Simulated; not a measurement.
# Hg2H2Pd: a trial structure relaxed

The task: take a trial cell of Hg2H2Pd to zero force and stress.

Program: an electronic-structure code. Level of theory: DFT PBE, scalar-relativistic, plane waves, PAW. These are calculated values, not measurements.

1 further run of the same task is left out (it didn't finish).

### 1 Starting point

Symmetry: P6/mmm, No. 191, hexagonal system. Conventional cell: a = 3.663 Å, b = 3.663 Å, c = 8.479 Å, α = 90.00°, β = 90.00°, γ = 120.00°. Around Hg (site symmetry 6mm) lie 1 Pd at 2.08 Å. H (site symmetry -6m2) is surrounded by 3 H at 2.11 Å. Around Pd (site symmetry 6/mmm) lie 2 Hg at 2.08 Å.

Structure file:

```cif
data_structure
_symmetry_space_group_name_H-M 'P6/mmm'
_symmetry_Int_Tables_number 191
_cell_length_a 3.6625
_cell_length_b 3.6625
_cell_length_c 8.4792
_cell_angle_alpha 90.000
_cell_angle_beta 90.000
_cell_angle_gamma 120.000
_cell_volume 98.50
loop_
_atom_site_label
_atom_site_type_symbol
_atom_site_symmetry_multiplicity
_atom_site_Wyckoff_symbol
_atom_site_fract_x
_atom_site_fract_y
_atom_site_fract_z
_atom_site_occupancy
Hg1 Hg 2 e 0.00000 0.00000 0.75467 1
H1 H 2 d 0.33333 0.66667 0.50000 1
Pd1 Pd 1 a 0.00000 0.00000 0.00000 1
```

The cell is invented: random cell by space group and Wyckoff sites (P6/mmm, No. 191). Lengths come from tabulated atomic sizes and are only a guess.

### 2 Probe: one point on a coarse mesh

File input.yaml:

```yaml
crystal:
  lattice:
    - [3.66253107, 0.0, 0.0]
    - [-1.83126554, 3.17184495, 0.0]
    - [0.0, 0.0, 8.47921053]
  atoms:
    - { symbol: Hg, position: [0.0, 0.0, 0.75466908] }
    - { symbol: Hg, position: [0.0, 0.0, 0.24533092] }
    - { symbol: H, position: [0.33333333, 0.66666667, 0.5] }
    - { symbol: H, position: [0.66666667, 0.33333333, 0.5] }
    - { symbol: Pd, position: [0.0, 0.0, 0.0] }
basis:
  ecutwfc: 420
kpoints:
  mp_grid: { grid: [6, 6, 2] }
hamiltonian:
  xc: pbe
scf:
  occupations: { method: gaussian, width: 0.1 }
  lower_state_search: "off"
output:
  forces: true
  stress: true
  eigenvalues: true
```

The run is started by

```sh
> dft run input.yaml --threads 1 --pin off --max-ram 2560MiB --backend cpu --events-out ev --progress --plain --runs-dir out
```

Standard output, cut to the lines that bear on the results:

```text
[...]
SCF converged after 8 iterations
Free energy (F): -34621.842457 eV
[...]
E sigma→0 (E₀):  -34621.839397 eV
Entropy (-TS):   -0.006121 eV (-1.224 meV/atom)
Fermi energy:    8.341447 eV
[...]
--- Forces (eV/Å), atoms counted from 1 ---
  atom   1  Hg     0.00000000     0.00000000   -13.94120551
  atom   2  Hg    -0.00000000     0.00000000    13.94120551
  atom   3  H     -0.00000000    -0.00000000     0.00000000
  atom   4  H      0.00000000     0.00000000     0.00000000
  atom   5  Pd     0.00000000     0.00000000     0.00000000
[...]
--- Stress (GPa, compression-positive) ---
       -6.529676       0.000000       0.000000
       -0.000000      -6.529676       0.000000
        0.000000       0.000000      89.676815
  P = ⅓ Tr σ = 25.5392 GPa (255.392 kbar)
--- Band table (eV; the first three rows and the last of 14) ---
[...]
```

Run time: 1.5 s. Hardware: 1 thread of Intel Xeon 6975P-C (Granite Rapids), shared host; peak memory 0.42 GiB.

Read-out: pressure 25.5 GPa, largest force 13.94 eV/Å, gap on this mesh none (metal). A guess like this is first relaxed loosely on the coarse mesh.

### 3 A loose first relaxation

input.yaml: that of step 2 with these lines changed.

```diff
@@ -24 +24,6 @@
   eigenvalues: true
+relax:
+  adjacent_minimum: "off"
+  f_tol: 0.04
+  max_steps: 70
+  cell: { stress_tol: 0.4 }
```

The run is started by

```sh
> dft run input.yaml --threads 1 --pin off --max-ram 2560MiB --backend cpu --events-out ev --progress --plain --runs-dir out
```

Standard output:

```text
Warning: RAYON_NUM_THREADS=1 ignored (pool sized by the plan → 1); use --threads N
Engine: dft, x86_64-unknown-linux-gnu
Pseudopotentials: kind: paw
Pseudopotential: Hg, paw, valence charge 20, recommended cutoff 420 eV (normal), Hg.paw
Pseudopotential: H, paw, valence charge 1, recommended cutoff 420 eV (normal), H.paw
Pseudopotential: Pd, paw, valence charge 18, recommended cutoff 420 eV (normal), Pd.paw
Functional definition: PBE
  parameter kappa = 0.804
  parameter beta = 0.06672455060314922
  exchange = pbe_x(kappa = kappa, mu = beta*pi^2/3)
  correlation = pbe_c(beta = beta)
Crystal: 5 atoms, lattice volume = 98.503 Å³
Basis set: ecut = 420 eV, 1925 PW (Γ), exchange–correlation on 50×50×120 points (8 copies of the dense FFT grid, shifted against one another)
Bands: 36, of which v1, the nominal top of the filled ones, is band 30 counted from 1 (29 counted from 0)
Symmetry: 24 space group operations
Space group: P6/mmm (ITA 191), of the structure as read, at distance tolerance 4.6e-5 Å
k-points: 14 of 72
Non-local potential: Hg, projectors of the file, l = 0: 3, l = 1: 2, l = 2: 2, l = 3: 1
Non-local potential: H, projectors of the file, l = 0: 2, l = 1: 1
Non-local potential: Pd, projectors of the file, l = 0: 2, l = 1: 2, l = 2: 2, l = 3: 1
PAW form: soft (Blöchl's): semilocal exchange-correlation on the pseudo side does not see the compensation charge
PAW one-centre angular grid: Hg, 590 points (default); XC on 64 Gauss nodes
PAW one-centre angular grid: H, 110 points (default); XC on 64 Gauss nodes
PAW one-centre angular grid: Pd, 590 points (default); XC on 64 Gauss nodes
Initial density: superposition of atomic densities (neutral atoms: chi_scale 0, normalization atom), corrected by the library's trained network
Initial wavefunctions: pseudopotential atomic-orbital guess
Functional: x = pbe(κ = 0.804, μ = 0.2195149727645171), c = pbe(β = 0.06672455060314922)
SCF iter   1: F=—  HF=-34621.920502 eV  |F-HF|=—  |Δ(HF+E_count)|=         —  Δρ=1.26e-2  dr2=7.13e-1  ethr=1.77e-3  ⟨swp⟩=5.7  Hψ=2079  notcnv=0
preconditioner: auto → Resta (q_TF=auto, 2.512 Å⁻¹)  ε∞=7.5  [insulator: Δε(μ)=0.240 eV  Ē_g=8.797 eV  σ=0.100 eV  W_gap=0.79  n_scr=36 (ndim 8)  ℏωp=22.4 eV  f_vac=0.001  D(μ)=0.70/eV (n_scr^D=2)  ε∞_Penn≈7.5]
SCF iter   2: F=—  HF=-34621.860676 eV  |F-HF|=—  |Δ(HF+E_count)|=   5.98e-2  Δρ=5.80e-3  dr2=1.42e-1  ethr=1.19e-3  ⟨swp⟩=1.0  Hψ=616  notcnv=0  defer=2
SCF iter   3: F=—  HF=-34621.842644 eV  |F-HF|=—  |Δ(HF+E_count)|=   1.80e-2  Δρ=1.32e-3  dr2=4.01e-3  ethr=2.37e-4  ⟨swp⟩=1.7  Hψ=502  notcnv=0  defer=4
SCF iter   4: F=—  HF=-34621.842508 eV  |F-HF|=—  |Δ(HF+E_count)|=   1.36e-4  Δρ=6.28e-4  dr2=4.24e-4  ethr=6.68e-6  ⟨swp⟩=1.5  Hψ=601  notcnv=0  defer=13
SCF iter   5: F=—  HF=-34621.842560 eV  |F-HF|=—  |Δ(HF+E_count)|=   5.20e-5  Δρ=1.99e-4  dr2=4.13e-5  ethr=7.07e-7  ⟨swp⟩=2.0  Hψ=685  notcnv=0  defer=13
SCF iter   6: F=—  HF=-34621.842457 eV  |F-HF|=—  |Δ(HF+E_count)|=   1.03e-4  Δρ=4.76e-5  dr2=4.01e-6  ethr=6.89e-8  ⟨swp⟩=2.0  Hψ=718  notcnv=0  defer=13
SCF iter   7: F=—  HF=-34621.842457 eV  |F-HF|=—  |Δ(HF+E_count)|=   2.17e-7  Δρ=1.28e-5  dr2=2.49e-7  ethr=6.68e-9  ⟨swp⟩=2.1  Hψ=722  notcnv=0  defer=13
SCF iter   8: F=-34621.842457 eV  HF=-34621.842457 eV  |F-HF|=5.74e-9  |Δ(HF+E_count)|=   7.22e-8  Δρ=3.93e-6  dr2=3.83e-8  ethr=1.67e-10  ⟨swp⟩=9.5  Hψ=2071  notcnv=0
SCF 1 converged in 8 iterations: F = -34621.842457 eV  dr2 = 3.83e-8
relax step   1: F+E_penalty+E_count = -34621.84245734 eV  Δ(F+E_penalty+E_count) = +0.000e0 eV  max|allowed force component| = 1.394e1 eV/Å  Δτ_max = 0.0000 Å  P = +25.539 GPa  Ω = 98.503 Å³  (8 SCF iters, dr2 threshold 1.00e-7 eV, accepted)
Crystal: 5 atoms, lattice volume = 101.058 Å³
Basis set: ecut = 420 eV, 1949 PW (Γ), exchange–correlation on 50×50×120 points (8 copies of the dense FFT grid, shifted against one another)
Initial density: handed on by an earlier stage of this run
Initial wavefunctions: those handed on with the density
iter 1 solved again at ethr=9.30e-5 eV; its pass at ethr=3.10e-3 eV (dr2=5.58e-2 eV) is discarded
SCF iter   1: F=—  HF=-34626.060392 eV  |F-HF|=—  |Δ(HF+E_count)|=         —  Δρ=1.05e-2  dr2=5.65e-2  ethr=9.30e-5  ⟨swp⟩=1.2  Hψ=2452  notcnv=0
preconditioner: auto → Kerker (q_TF=auto, 2.501 Å⁻¹)  [metal: Δε(μ)=0.071 eV  Ē_g=8.263 eV  σ=0.100 eV  W_gap=0.38  n_scr=36 (ndim 8)  ℏωp=22.2 eV  f_vac=0.001  D(μ)=3.30/eV (n_scr^D=24)]
SCF iter   2: F=—  HF=-34626.056876 eV  |F-HF|=—  |Δ(HF+E_count)|=   3.52e-3  Δρ=5.46e-3  dr2=1.90e-2  ethr=9.30e-5  ⟨swp⟩=1.6  Hψ=647  notcnv=0
SCF iter   3: F=—  HF=-34626.055798 eV  |F-HF|=—  |Δ(HF+E_count)|=   1.08e-3  Δρ=1.09e-3  dr2=2.97e-3  ethr=3.17e-5  ⟨swp⟩=2.4  Hψ=760  notcnv=0
SCF iter   4: F=—  HF=-34626.055365 eV  |F-HF|=—  |Δ(HF+E_count)|=   4.33e-4  Δρ=4.37e-4  dr2=4.84e-4  ethr=4.95e-6  ⟨swp⟩=1.5  Hψ=614  notcnv=0
SCF iter   5: F=—  HF=-34626.055392 eV  |F-HF|=—  |Δ(HF+E_count)|=   2.72e-5  Δρ=2.17e-4  dr2=6.50e-5  ethr=8.07e-7  ⟨swp⟩=2.0  Hψ=653  notcnv=0
SCF iter   6: F=—  HF=-34626.055398 eV  |F-HF|=—  |Δ(HF+E_count)|=   5.53e-6  Δρ=6.72e-5  dr2=5.97e-6  ethr=1.08e-7  ⟨swp⟩=2.6  Hψ=818  notcnv=0
SCF iter   7: F=—  HF=-34626.055400 eV  |F-HF|=—  |Δ(HF+E_count)|=   2.17e-6  Δρ=2.34e-5  dr2=7.65e-7  ethr=9.95e-9  ⟨swp⟩=2.0  Hψ=747  notcnv=0
SCF iter   8: F=-34626.055400 eV  HF=-34626.055400 eV  |F-HF|=9.31e-9  |Δ(HF+E_count)|=   4.68e-8  Δρ=7.13e-6  dr2=6.14e-8  ethr=8.33e-10  ⟨swp⟩=5.6  Hψ=1900  notcnv=0
SCF 2 converged in 8 iterations: F = -34626.055400 eV  dr2 = 6.14e-8
relax step   2: F+E_penalty+E_count = -34626.05540022 eV  Δ(F+E_penalty+E_count) = -4.213e0 eV  max|allowed force component| = 3.621e0 eV/Å  Δτ_max = 0.1950 Å  P = +2.800 GPa  Ω = 101.058 Å³  energy of the carried Pulay correction = -1.332e-3 eV  (8 SCF iters, dr2 threshold 5.00e-7 eV, accepted)
Crystal: 5 atoms, lattice volume = 90.816 Å³
Basis set: ecut = 420 eV, 1775 PW (Γ), exchange–correlation on 50×50×120 points (8 copies of the dense FFT grid, shifted against one another)
iter 1 solved again at ethr=2.16e-3 eV; its pass at ethr=3.10e-3 eV (dr2=1.29e0 eV) is discarded
SCF iter   1: F=—  HF=-34627.063538 eV  |F-HF|=—  |Δ(HF+E_count)|=         —  Δρ=2.25e-2  dr2=1.29e0  ethr=2.16e-3  ⟨swp⟩=1.0  Hψ=2609  notcnv=0
preconditioner: auto → Resta (q_TF=auto, 2.546 Å⁻¹)  ε∞=8.5  [insulator: Δε(μ)=0.215 eV  Ē_g=8.516 eV  σ=0.100 eV  W_gap=0.74  n_scr=36 (ndim 8)  ℏωp=23.4 eV  f_vac=0.000  D(μ)=2.80/eV (n_scr^D=24)  ε∞_Penn≈8.5]
SCF iter   2: F=—  HF=-34627.005293 eV  |F-HF|=—  |Δ(HF+E_count)|=   5.82e-2  Δρ=9.64e-3  dr2=2.62e-1  ethr=2.15e-3  ⟨swp⟩=1.0  Hψ=504  notcnv=0
preconditioner: auto → Kerker (q_TF=auto, 2.546 Å⁻¹)  [metal: Δε(μ)=0.033 eV  Ē_g=8.512 eV  σ=0.100 eV  W_gap=0.18  n_scr=36 (ndim 8)  ℏωp=23.4 eV  f_vac=0.000  D(μ)=4.40/eV (n_scr^D=38)]
SCF iter   3: F=—  HF=-34626.993715 eV  |F-HF|=—  |Δ(HF+E_count)|=   1.16e-2  Δρ=2.69e-3  dr2=8.58e-3  ethr=4.36e-4  ⟨swp⟩=1.0  Hψ=600  notcnv=0  defer=1
SCF iter   4: F=—  HF=-34626.993051 eV  |F-HF|=—  |Δ(HF+E_count)|=   6.64e-4  Δρ=1.08e-3  dr2=1.59e-3  ethr=1.43e-5  ⟨swp⟩=1.3  Hψ=514  notcnv=0  defer=1
SCF iter   5: F=—  HF=-34626.992933 eV  |F-HF|=—  |Δ(HF+E_count)|=   1.19e-4  Δρ=5.29e-4  dr2=4.59e-4  ethr=2.65e-6  ⟨swp⟩=1.2  Hψ=490  notcnv=0  defer=1
SCF iter   6: F=—  HF=-34626.992881 eV  |F-HF|=—  |Δ(HF+E_count)|=   5.14e-5  Δρ=8.75e-5  dr2=1.79e-5  ethr=7.64e-7  ⟨swp⟩=1.3  Hψ=490  notcnv=0  defer=1
SCF iter   7: F=—  HF=-34626.992883 eV  |F-HF|=—  |Δ(HF+E_count)|=   2.15e-6  Δρ=2.22e-5  dr2=8.41e-7  ethr=2.98e-8  ⟨swp⟩=2.4  Hψ=665  notcnv=0  defer=1
SCF iter   8: F=-34626.992883 eV  HF=-34626.992883 eV  |F-HF|=5.78e-9  |Δ(HF+E_count)|=   1.67e-7  Δρ=6.77e-6  dr2=5.74e-8  ethr=8.33e-10  ⟨swp⟩=8.2  Hψ=2002  notcnv=0
SCF 3 converged in 8 iterations: F = -34626.992883 eV  dr2 = 5.74e-8
relax step   3: F+E_penalty+E_count = -34626.99288347 eV  Δ(F+E_penalty+E_count) = -9.375e-1 eV  max|allowed force component| = 2.018e0 eV/Å  Δτ_max = 0.1047 Å  P = -0.071 GPa  Ω = 90.816 Å³  energy of the carried Pulay correction = +4.223e-3 eV  (8 SCF iters, dr2 threshold 5.00e-7 eV, accepted)
[... from here on, the SCF cycles and remarks between the steps are left out ...]
relax step   4: F+E_penalty+E_count = -34627.59211223 eV  Δ(F+E_penalty+E_count) = -5.992e-1 eV  max|allowed force component| = 7.855e-1 eV/Å  Δτ_max = 0.0910 Å  P = -1.505 GPa  Ω = 81.900 Å³  energy of the carried Pulay correction = +9.573e-3 eV  (8 SCF iters, dr2 threshold 5.00e-7 eV, accepted)
relax step   5: F+E_penalty+E_count = -34627.88994023 eV  Δ(F+E_penalty+E_count) = -2.978e-1 eV  max|allowed force component| = 3.090e-3 eV/Å  Δτ_max = 0.0435 Å  P = +0.278 GPa  Ω = 73.997 Å³  energy of the carried Pulay correction = +1.478e-2 eV  (8 SCF iters, dr2 threshold 5.00e-7 eV, accepted)
relax step   6: F+E_penalty+E_count = -34627.99104030 eV  Δ(F+E_penalty+E_count) = -1.011e-1 eV  max|allowed force component| = 1.918e-2 eV/Å  Δτ_max = 0.0616 Å  P = +3.361 GPa  Ω = 69.772 Å³  energy of the carried Pulay correction = +1.777e-2 eV  (8 SCF iters, dr2 threshold 5.00e-7 eV, accepted)
relax step   7: F+E_penalty+E_count = -34628.02045268 eV  Δ(F+E_penalty+E_count) = -2.941e-2 eV  max|allowed force component| = 6.951e-2 eV/Å  Δτ_max = 0.0156 Å  P = +0.077 GPa  Ω = 73.346 Å³  energy of the carried Pulay correction = +1.523e-2 eV  (6 SCF iters, dr2 threshold 5.00e-7 eV, accepted)
relax step   8: F+E_penalty+E_count = -34628.02213220 eV  Δ(F+E_penalty+E_count) = -1.680e-3 eV  max|allowed force component| = 4.683e-2 eV/Å  Δτ_max = 0.0010 Å  P = +0.114 GPa  Ω = 73.200 Å³  energy of the carried Pulay correction = +1.533e-2 eV  (6 SCF iters, dr2 threshold 5.00e-7 eV, accepted)
relax step   9: F+E_penalty+E_count = -34628.02210982 eV  Δ(F+E_penalty+E_count) = +2.237e-5 eV  max|allowed force component| = 4.991e-2 eV/Å  Δτ_max = 0.0122 Å  P = -0.146 GPa  Ω = 73.267 Å³  energy of the carried Pulay correction = +1.529e-2 eV  (6 SCF iters, dr2 threshold 5.00e-7 eV, accepted)
relax step  10: F+E_penalty+E_count = -34628.02257801 eV  Δ(F+E_penalty+E_count) = -4.682e-4 eV  max|allowed force component| = 5.599e-3 eV/Å  Δτ_max = 0.0081 Å  P = +0.029 GPa  Ω = 73.186 Å³  energy of the carried Pulay correction = +1.534e-2 eV  (6 SCF iters, dr2 threshold 1.56e-7 eV, accepted)
Basis set: ecut = 420 eV, 1387 PW (Γ), exchange–correlation on 48×48×128 points (8 copies of the dense FFT grid, shifted against one another)
Initial wavefunctions: pseudopotential atomic-orbital guess (no wavefunctions were taken with the density)
iter 1 solved again at ethr=6.64e-8 eV; its pass at ethr=3.10e-3 eV (dr2=3.98e-5 eV) is discarded
SCF iter   1: F=—  HF=-34628.017813 eV  |F-HF|=—  |Δ(HF+E_count)|=         —  Δρ=6.88e-4  dr2=3.23e-5  ethr=6.64e-8  ⟨swp⟩=3.0  Hψ=3115  notcnv=0
preconditioner: auto → Kerker (q_TF=auto, 2.639 Å⁻¹)  [metal: Δε(μ)=0.052 eV  Ē_g=9.532 eV  σ=0.100 eV  W_gap=0.28  n_scr=24 (ndim 8)  ℏωp=26.0 eV  f_vac=0.000  D(μ)=1.88/eV (n_scr^D=6)]
SCF iter   2: F=—  HF=-34628.018341 eV  |F-HF|=—  |Δ(HF+E_count)|=   5.28e-4  Δρ=3.55e-4  dr2=8.54e-6  ethr=5.38e-8  ⟨swp⟩=2.8  Hψ=883  notcnv=0
SCF iter   3: F=—  HF=-34628.018534 eV  |F-HF|=—  |Δ(HF+E_count)|=   1.93e-4  Δρ=4.36e-5  dr2=2.27e-7  ethr=1.42e-8  ⟨swp⟩=2.0  Hψ=751  notcnv=0
SCF iter   4: F=—  HF=-34628.018540 eV  |F-HF|=—  |Δ(HF+E_count)|=   6.86e-6  Δρ=4.93e-6  dr2=1.20e-8  ethr=3.79e-10  ⟨swp⟩=2.0  Hψ=776  notcnv=0
iter 5 did not close the SCF: its close was put off for the readings that it lacked (scf_convergence_deferred on its scf_iter line)
SCF iter   5: F=-34628.018540 eV  HF=-34628.018540 eV  |F-HF|=8.44e-10  |Δ(HF+E_count)|=   3.94e-9  Δρ=1.50e-6  dr2=1.15e-9  ethr=2.00e-11  ⟨swp⟩=2.3  Hψ=650  notcnv=0
SCF iter   6: F=-34628.018540 eV  HF=-34628.018540 eV  |F-HF|=2.91e-11  |Δ(HF+E_count)|=   1.05e-9  Δρ=3.82e-7  dr2=1.52e-10  ethr=1.92e-12  ⟨swp⟩=2.1  Hψ=1539  notcnv=0
SCF 11 converged in 6 iterations: F = -34628.018540 eV  dr2 = 1.52e-10
relax step  11: F+E_penalty+E_count = -34628.01854043 eV  Δ(F+E_penalty+E_count) = +4.038e-3 eV  max|allowed force component| = 6.098e-3 eV/Å  Δτ_max = 0.0000 Å  P = -0.017 GPa  Ω = 73.186 Å³  stress off target by 1.13e-1 GPa  SCF on the basis re-selected at this cell (its energy is not comparable with the rows above)  (6 SCF iters)
basis re-selected at this cell: Δ(F+E_penalty+E_count) = +4.038e-3 eV, ΔP = -0.045 GPa vs the last step (what re-selecting the basis moved, of the pressure what is left beyond the Pulay correction that the steps carried, after the strain that the cell walked since its last selection, with what the two solves' SCF thresholds leave and, on support functions, any second-order correction that the steps lacked; it is no measure of the basis error at this ecutwfc). The dense FFT grid was sized anew with the basis: this SCF ran on 24×24×64 points, the steps before it on 25×25×60, so part of this shift can come from that change (see relax.cell in the input reference). This SCF's stress stands 1.13e-1 GPa from its target on what of the cell is left free (relax.cell.stress_tol is 4.00e-1 GPa) and its largest allowed force component is 6.10e-3 eV/Å (relax.f_tol is 4.00e-2 eV/Å): within both
SCF converged after 6 iterations
Free energy (F): -34628.018540 eV
Harris-Foulkes:  -34628.018540 eV  (|F-HF|=2.91e-11)
Internal energy: -34628.009136 eV  (E = F + TS)
E sigma→0 (E₀):  -34628.013838 eV
Entropy (-TS):   -0.009404 eV (-1.881 meV/atom)
Fermi energy:    13.295906 eV
--- Per-component energies (eV) ---
  E_band       = -1056.993998
  E_kinetic    = 1745.360694
  E_local      = -8045.572530  (includes V_loc(G=0)·N_el)
  E_nonlocal   = 366.082484
  E_hartree    = 3424.611348
  E_xc         = -625.074920
  E_vxc        = -756.339078  (∫ρ·V_xc dr)
  E_paw        = -23641.365134  (= ΣΔE_a)
  E_vpaw       = -1215.749051  (= ΣTr[D̂ρ^β])
  E_aug_tail   = 0.000519  (compensation charges beyond the density's cutoff)
  E_ewald      = -7852.051597
  E_smearing   = -0.009404  (= −TS)
  E_closure    = 0.000000  (closes the sum)
  Σ components = -34628.018540   (vs F -34628.018540, Δ=0.00e0)
--- Forces (eV/Å), atoms counted from 1 ---
  atom   1  Hg    -0.00000000    -0.00000000    -0.00609832
  atom   2  Hg     0.00000000     0.00000000     0.00609832
  atom   3  H      0.00000000    -0.00000000    -0.00000000
  atom   4  H      0.00000000     0.00000000     0.00000000
  atom   5  Pd     0.00000000     0.00000000     0.00000000
  max |Σ_I F_I| component: 1.45e-19 eV/Å
--- Stress (GPa, compression-positive) ---
       -0.081350      -0.000000      -0.000000
       -0.000000      -0.081350       0.000000
       -0.000000       0.000000       0.113154
  P = ⅓ Tr σ = -0.0165 GPa (-0.165 kbar)
--- Band table (eV; the first three rows and the last of 14) ---
  k-point 0: bands = ["-101.4430", "-101.4430", "-70.0521", "-49.8896", "-49.8894", "-49.8716", "-49.8716", "-49.8716", "-49.8716", "-35.8701", "-35.7115", "-35.7115", "3.5491", "4.6674", "5.2718", "6.2613", "6.2613", "6.2692", "6.2692", "7.1287", "7.2461", "7.2461", "7.2472", "7.2472", "7.6927", "9.9138", "11.6275", "11.6275", "12.5423", "12.5423", "13.8172", "14.6100", "19.3462", "22.1986", "23.6901", "27.6402"]
  k-point 1: bands = ["-101.4430", "-101.4430", "-70.0521", "-49.8898", "-49.8891", "-49.8716", "-49.8716", "-49.8716", "-49.8716", "-35.8701", "-35.7115", "-35.7115", "3.5978", "4.6345", "5.3284", "6.2625", "6.2625", "6.2680", "6.2680", "6.3987", "7.2195", "7.2195", "7.2742", "7.2742", "9.0076", "9.6902", "11.6275", "11.6275", "11.9906", "12.5412", "12.5412", "17.4236", "19.1176", "19.3464", "26.2974", "27.4247"]
  k-point 2: bands = ["-101.4424", "-101.4424", "-70.0495", "-49.8887", "-49.8887", "-49.8877", "-49.8876", "-49.8761", "-49.8760", "-35.8666", "-35.7407", "-35.7189", "4.1658", "5.2501", "5.5345", "6.1420", "6.1765", "6.6178", "6.6247", "6.6822", "6.8313", "7.1769", "7.1810", "7.3901", "8.6772", "10.3619", "11.4665", "11.9957", "12.0980", "12.4671", "14.7244", "14.9967", "17.8144", "22.2879", "24.5033", "24.6582"]
  k-point 13: bands = ["-101.4402", "-101.4402", "-70.0405", "-49.9201", "-49.9201", "-49.9201", "-49.9201", "-49.8817", "-49.8811", "-35.8546", "-35.7935", "-35.7935", "6.0139", "6.0139", "6.3952", "6.3952", "6.4191", "6.4191", "6.4572", "6.4572", "6.6990", "6.7723", "11.1248", "11.1248", "11.4806", "11.5711", "11.5711", "11.9407", "11.9407", "13.0746", "14.6351", "16.4988", "16.4988", "17.6855", "18.4589", "18.4589"]
--- Relaxed structure (10 steps of the walk, 10 accepted, 1 SCFs on fresh bases) ---
  F+E_penalty+E_count = -34628.01854043 eV   max|allowed force component| = 6.098e-3 eV/Å   (the final SCF, on the basis selected at the relaxed cell)
  cell:  # Å, volume = 73.1864 Å³
    - [3.006955113531265, 2.370036219847114e-9, 0.0]
    - [-1.5034775588181442, 2.6040995151725777, 0.0]
    - [0.0, 0.0, 9.34643840741282]
  atoms:
    - { symbol: Hg, position: [-2.4964833668255174e-34, -2.1128604338047884e-34, 0.7122143948087569] }
    - { symbol: Hg, position: [-6.780615595734516e-35, 3.7917105088986355e-35, 0.2877856051912435] }
    - { symbol: H, position: [0.33333333333333326, 0.6666666666666667, 0.5] }
    - { symbol: H, position: [0.6666666666666666, 0.33333333333333337, 0.5] }
    - { symbol: Pd, position: [1.5535354416943415e-34, 1.2709894234154416e-34, 5.114637352850371e-21] }
```

Wall time 22 s (1 thread of Intel Xeon 6975P-C (Granite Rapids), shared host); peak memory 0.45 GiB.

Step by step:

| step | E - E(step 1) (eV/cell) | largest force component (eV/Å) | pressure (GPa) | volume (Å³) |
| --- | --- | --- | --- | --- |
| 1 | 0.0000 | 13.9412 | 25.54 | 98.50 |
| 2 | -4.2129 | 3.6209 | 2.80 | 101.06 |
| 3 | -5.1504 | 2.0179 | -0.07 | 90.82 |
| 4 | -5.7497 | 0.7855 | -1.50 | 81.90 |
| 5 | -6.0475 | 0.0031 | 0.28 | 74.00 |
| 6 | -6.1486 | 0.0192 | 3.36 | 69.77 |
| 7 | -6.1780 | 0.0695 | 0.08 | 73.35 |
| 8 | -6.1797 | 0.0468 | 0.11 | 73.20 |
| 9 | -6.1797 | 0.0499 | -0.15 | 73.27 |
| 10 | -6.1801 | 0.0056 | 0.03 | 73.19 |
| 11 | -6.1761 | 0.0061 | -0.02 | 73.19 |

Step 1 is the start. Step 11 repeats the geometry before it on a plane-wave basis chosen anew for that cell, so its energy need not be comparable with the rows above.

|  | before | after | change |
| --- | --- | --- | --- |
| a (Å) | 3.663 | 3.007 | -17.9 % |
| b (Å) | 3.663 | 3.007 | -17.9 % |
| c (Å) | 8.479 | 9.346 | +10.2 % |
| volume (Å³/atom) | 19.70 | 14.64 | -25.7 % |
| shortest distance (Å) | 2.080 | 1.736 | -16.5 % |
| space group (0.01 Å) | P6/mmm | P6/mmm | same |

The run keeps the 24 symmetry operations of the start, so it could not have lowered the symmetry.

(Part 1 of 4 ends here.)
